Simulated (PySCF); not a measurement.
# C₄H₉Ga: NMR shifts at several levels of theory, part 2 of 2

PySCF 2.14.0. Atoms count from 0. Earlier steps stand in the parts before.

**8. Nuclear shieldings: wB97X-D/pcSseg-1**

The job: settings as JSON, then the geometry in Å.

```
{"job": {"kind": "nmr", "xc": "wB97X-D", "basis": "pcSseg-1", "pop": false}, "charge": 0, "multiplicity": 1}
Ga     2.023370     0.459662     0.586583
C      0.213175    -0.328121     0.683269
C     -0.270845    -1.096594    -0.571024
C     -1.051257     0.165300    -0.982322
C     -0.968970     0.651213     0.476403
H      3.198064    -0.326689    -0.114073
H      2.305494     1.867389     1.241243
H      0.193802    -0.902701     1.629200
H     -0.955565    -1.918650    -0.303379
H      0.475909    -1.496656    -1.275931
H     -2.046963     0.037917    -1.433586
H     -0.452752     0.805783    -1.652380
H     -0.810805     1.727013     0.655842
H     -1.857558     0.340376     1.050607
```

Level: GIAO wB97X-D/pcSseg-1 NMR shielding, non-relativistic, gas phase.

The log of the run:

```text
coarse grid: 50384 points
cycle   1  E = -2082.3673751224  dE = -1.671e-02  |g| = 8.869e-01  |ddm| = 3.297e+00
cycle   2  E = -2082.3654594099  dE =  1.916e-03  |g| = 8.919e-01  |ddm| = 8.112e-01
cycle   3  E = -2082.4331398538  dE = -6.768e-02  |g| = 5.590e-02  |ddm| = 4.298e-01
cycle   4  E = -2082.4335110068  dE = -3.712e-04  |g| = 6.426e-03  |ddm| = 4.558e-02
cycle   5  E = -2082.4335260378  dE = -1.503e-05  |g| = 3.714e-03  |ddm| = 1.531e-02
cycle   6  E = -2082.4335299124  dE = -3.875e-06  |g| = 7.387e-04  |ddm| = 4.256e-03
final grid: 106472 points
cycle   7  E = -2082.4333901718  dE = -1.687e-06  |g| = 5.041e-04  |ddm| = 2.636e-03
cycle   8  E = -2082.4333902208  dE = -4.900e-08  |g| = 3.351e-04  |ddm| = 7.607e-04
cycle   9  E = -2082.4333902441  dE = -2.329e-08  |g| = 8.486e-05  |ddm| = 3.006e-04
cycle  10  E = -2082.4333902466  dE = -2.508e-09  |g| = 2.163e-05  |ddm| = 1.271e-04
cycle  11  E = -2082.4333902468  dE = -2.192e-10  |g| = 9.796e-06  |ddm| = 4.503e-05
converged SCF energy = -2082.4333902468

GIAO shielding tensors (ppm)
atom      isotropic    diamagn.    paramagn.     s11        s22        s33       span
  0 Ga    1041.195    2637.108   -1595.914    752.165   1013.433   1357.987    605.822
  1 C      153.385     252.633     -99.248    142.623    146.775    170.757     28.135
  2 C      155.944     247.133     -91.189    140.401    156.948    170.484     30.083
  3 C      157.626     249.525     -91.899    144.167    164.317    164.395     20.228
  4 C      156.037     247.145     -91.108    140.507    157.047    170.557     30.049
  5 H       24.989      27.700      -2.712     19.837     21.538     33.592     13.754
  6 H       24.999      27.707      -2.708     19.854     21.537     33.604     13.749
  7 H       30.052      31.146      -1.094     26.553     28.015     35.587      9.034
  8 H       28.933      30.288      -1.356     26.378     26.496     33.924      7.546
  9 H       29.298      30.267      -0.970     25.295     27.153     35.445     10.151
 10 H       29.570      29.481       0.089     25.718     26.156     36.835     11.116
 11 H       29.811      30.685      -0.874     27.535     27.994     33.904      6.369
 12 H       29.302      30.283      -0.981     25.302     27.164     35.440     10.137
 13 H       28.933      30.298      -1.364     26.364     26.503     33.933      7.569
```

It took 20 s on 1 thread of Arm Neoverse V1, shared host; peak memory 0.89 GiB.

Key values: δ C1 31.2, C2 28.5, C3 26.9, Ga0 673, H5 6.39, H8 2.45 ppm (means over like atoms).

**9. Shielding tensors: LC-wPBE/pcSseg-1**

Same as in step 8 but for these lines:

```diff
@@ -1,2 +1,2 @@
-{"job": {"kind": "nmr", "xc": "wB97X-D", "basis": "pcSseg-1", "pop": false}, "charge": 0, "multiplicity": 1}
+{"job": {"kind": "nmr", "xc": "LC-wPBE", "basis": "pcSseg-1", "pop": false}, "charge": 0, "multiplicity": 1}
 Ga     2.023370     0.459662     0.586583
```

Method: GIAO LC-wPBE/pcSseg-1 NMR shielding, non-relativistic, gas phase.

The log of the run:

```text
coarse grid: 50384 points
cycle   1  E = -2082.0052990597  dE =  7.786e-02  |g| = 9.756e-01  |ddm| = 3.278e+00
cycle   2  E = -2082.0125007530  dE = -7.202e-03  |g| = 9.532e-01  |ddm| = 8.073e-01
cycle   3  E = -2082.0801515825  dE = -6.765e-02  |g| = 6.145e-02  |ddm| = 4.133e-01
cycle   4  E = -2082.0807442402  dE = -5.927e-04  |g| = 7.259e-03  |ddm| = 6.280e-02
cycle   5  E = -2082.0807737235  dE = -2.948e-05  |g| = 3.659e-03  |ddm| = 2.096e-02
cycle   6  E = -2082.0807772842  dE = -3.561e-06  |g| = 6.402e-04  |ddm| = 3.710e-03
final grid: 106472 points
cycle   7  E = -2082.0807966045  dE = -2.677e-07  |g| = 4.200e-04  |ddm| = 1.964e-03
cycle   8  E = -2082.0807966397  dE = -3.528e-08  |g| = 4.267e-04  |ddm| = 5.246e-04
cycle   9  E = -2082.0807966433  dE = -3.521e-09  |g| = 5.038e-05  |ddm| = 2.028e-04
cycle  10  E = -2082.0807966449  dE = -1.612e-09  |g| = 2.584e-05  |ddm| = 1.181e-04
cycle  11  E = -2082.0807966452  dE = -3.001e-10  |g| = 5.390e-06  |ddm| = 5.108e-05
converged SCF energy = -2082.0807966452

GIAO shielding tensors (ppm)
atom      isotropic    diamagn.    paramagn.     s11        s22        s33       span
  0 Ga    1057.558    2636.463   -1578.905    794.737   1025.132   1352.804    558.067
  1 C      162.440     252.700     -90.260    153.633    154.257    179.431     25.798
  2 C      162.773     246.753     -83.979    148.061    163.881    176.378     28.317
  3 C      164.273     249.271     -84.998    151.023    170.579    171.217     20.194
  4 C      162.851     246.766     -83.914    148.164    163.949    176.441     28.276
  5 H       25.205      27.540      -2.335     20.060     21.586     33.968     13.908
  6 H       25.214      27.548      -2.334     20.075     21.587     33.980     13.905
  7 H       30.124      31.170      -1.046     26.306     27.876     36.190      9.884
  8 H       28.973      30.272      -1.298     26.239     26.290     34.391      8.152
  9 H       29.359      30.242      -0.883     25.127     27.120     35.829     10.703
 10 H       29.592      29.515       0.077     25.611     25.980     37.184     11.573
 11 H       29.809      30.574      -0.765     27.240     27.926     34.260      7.020
 12 H       29.363      30.259      -0.895     25.134     27.133     35.824     10.690
 13 H       28.975      30.281      -1.307     26.227     26.298     34.399      8.173
```

It took 28 s on 1 thread of Arm Neoverse V1, shared host; peak memory 0.92 GiB.

This run: δ C1 26.1, C2 25.8, C3 24.3, Ga0 649, H5 6.12, H8 2.35 ppm (means over like atoms).

**10. Nuclear shieldings: PBE0/6-31G**

Same as in step 9 but for these lines:

```diff
@@ -1,2 +1,2 @@
-{"job": {"kind": "nmr", "xc": "LC-wPBE", "basis": "pcSseg-1", "pop": false}, "charge": 0, "multiplicity": 1}
+{"job": {"kind": "nmr", "xc": "PBE0", "basis": "6-31G", "pop": true}, "charge": 0, "multiplicity": 1}
 Ga     2.023370     0.459662     0.586583
```

With the program's defaults for keys left out, this is: GIAO PBE0/6-31G NMR shielding, non-relativistic, gas phase.

The log of the run:

```text
coarse grid: 50384 points
cycle   1  E = -2081.7712524092  dE = -1.021e-01  |g| = 3.539e-01  |ddm| = 3.300e+00
cycle   2  E = -2081.7532822424  dE =  1.797e-02  |g| = 4.428e-01  |ddm| = 9.350e-01
cycle   3  E = -2081.8076027529  dE = -5.432e-02  |g| = 2.684e-02  |ddm| = 5.558e-01
cycle   4  E = -2081.8077694405  dE = -1.667e-04  |g| = 1.465e-02  |ddm| = 5.216e-02
cycle   5  E = -2081.8078260068  dE = -5.657e-05  |g| = 2.650e-03  |ddm| = 1.818e-02
cycle   6  E = -2081.8078280515  dE = -2.045e-06  |g| = 2.676e-04  |ddm| = 3.437e-03
final grid: 106472 points
cycle   7  E = -2081.8078486595  dE = -3.096e-08  |g| = 2.528e-04  |ddm| = 1.379e-03
cycle   8  E = -2081.8078486565  dE =  2.977e-09  |g| = 2.763e-04  |ddm| = 4.670e-04
cycle   9  E = -2081.8078486736  dE = -1.704e-08  |g| = 1.537e-05  |ddm| = 2.318e-04
cycle  10  E = -2081.8078486737  dE = -7.685e-11  |g| = 2.228e-06  |ddm| = 3.260e-05
converged SCF energy = -2081.8078486737

GIAO shielding tensors (ppm)
atom      isotropic    diamagn.    paramagn.     s11        s22        s33       span
  0 Ga    1475.340    2631.427   -1156.087   1233.811   1490.726   1701.482    467.670
  1 C      165.137     241.974     -76.837    153.889    158.484    183.038     29.149
  2 C      169.874     245.102     -75.227    151.785    171.119    186.719     34.934
  3 C      171.142     247.528     -76.386    156.551    177.888    178.986     22.435
  4 C      169.961     245.098     -75.138    151.812    171.257    186.812     35.000
  5 H       25.133      28.483      -3.350     19.223     22.501     33.674     14.451
  6 H       25.141      28.489      -3.348     19.239     22.499     33.684     14.445
  7 H       31.310      29.741       1.569     27.648     28.604     37.678     10.029
  8 H       29.865      30.402      -0.537     27.003     27.425     35.167      8.164
  9 H       30.350      29.548       0.802     26.057     28.041     36.952     10.895
 10 H       30.689      30.180       0.510     26.918     26.925     38.226     11.308
 11 H       30.839      30.065       0.775     28.530     28.740     35.249      6.719
 12 H       30.355      29.559       0.795     26.060     28.057     36.947     10.887
 13 H       29.865      30.403      -0.537     26.987     27.431     35.178      8.192
```

It took 7.8 s on 1 thread of Arm Neoverse V1, shared host; peak memory 0.51 GiB.

This run: δ C1 34.4, C2 29.6, C3 28.4, Ga0 567, H5 7.48, H8 2.75 ppm (means over like atoms).

**11. Comparing the runs: NMR shifts**

Shifts (ppm) of some atoms, chosen among heavy atoms and hydrogens apart, means over like atoms, with basis size and wall time:

| run | C1 | C2 | C3 | H5 | H8 | H9 | Ga0 | functions | time |
| --- | --- | --- | --- | --- | --- | --- | --- | --- | --- |
| PBE0/pcSseg-1 | 33.3 | 29.8 | 28.0 | 6.44 | 2.54 | 2.15 | 649 | 154 | 15 s |
| mPW1PW91/pcSseg-1 | 33.1 | 29.8 | 27.9 | 6.39 | 2.52 | 2.14 | 644 | 154 | 16 s |
| WP04/pcSseg-1 | 34.2 | 31.5 | 29.8 | 5.45 | 2.31 | 1.97 | 550 | 154 | 14 s |
| B97-2/pcSseg-1 | 33.1 | 30.1 | 28.3 | 6.32 | 2.52 | 2.15 | 629 | 154 | 14 s |
| BHandHLYP/pcSseg-1 | 30.4 | 28.7 | 27.1 | 6.07 | 2.45 | 2.04 | 605 | 154 | 14 s |
| CAM-B3LYP/pcSseg-1 | 33.4 | 29.0 | 27.3 | 6.43 | 2.47 | 2.11 | 684 | 154 | 20 s |
| wB97X-D/pcSseg-1 | 31.2 | 28.5 | 26.9 | 6.39 | 2.45 | 2.08 | 673 | 154 | 20 s |
| LC-wPBE/pcSseg-1 | 26.1 | 25.8 | 24.3 | 6.12 | 2.35 | 1.96 | 649 | 154 | 28 s |
| PBE0/6-31G | 34.4 | 29.6 | 28.4 | 7.48 | 2.75 | 2.26 | 567 | 81 | 7.8 s |

**12. Summary of results**

The summary covers parts 1 to 2.

| quantity | value |
| --- | --- |
| 13C shifts against TMS (PBE0/pcSseg-1, means over atoms taken as alike) | 33.3, 29.8, 28.0 ppm |
| 1H shifts against TMS (PBE0/pcSseg-1, means over atoms taken as alike) | 6.44, 2.54, 2.15, 1.84, 1.62, 1.44 ppm |
| 71Ga shifts against GaH4- (PBE0/pcSseg-1) | 649 ppm |
| range of the shift of Ga0 | 550 to 684 ppm |

Single values in the summary come from the first sound run of each kind (PBE0/pcSseg-1), which need not be the best level. At PBE0/pcSseg-1: The widest tensor belongs to Ga0: span 569 ppm, with a paramagnetic part of -1576 ppm. Across the 9 runs the shift of Ga0 moves most, between 550 (WP04/pcSseg-1) and 684 ppm (CAM-B3LYP/pcSseg-1). Spin-orbit coupling is left out, which matters for shieldings and couplings at and beside the heavy atoms.
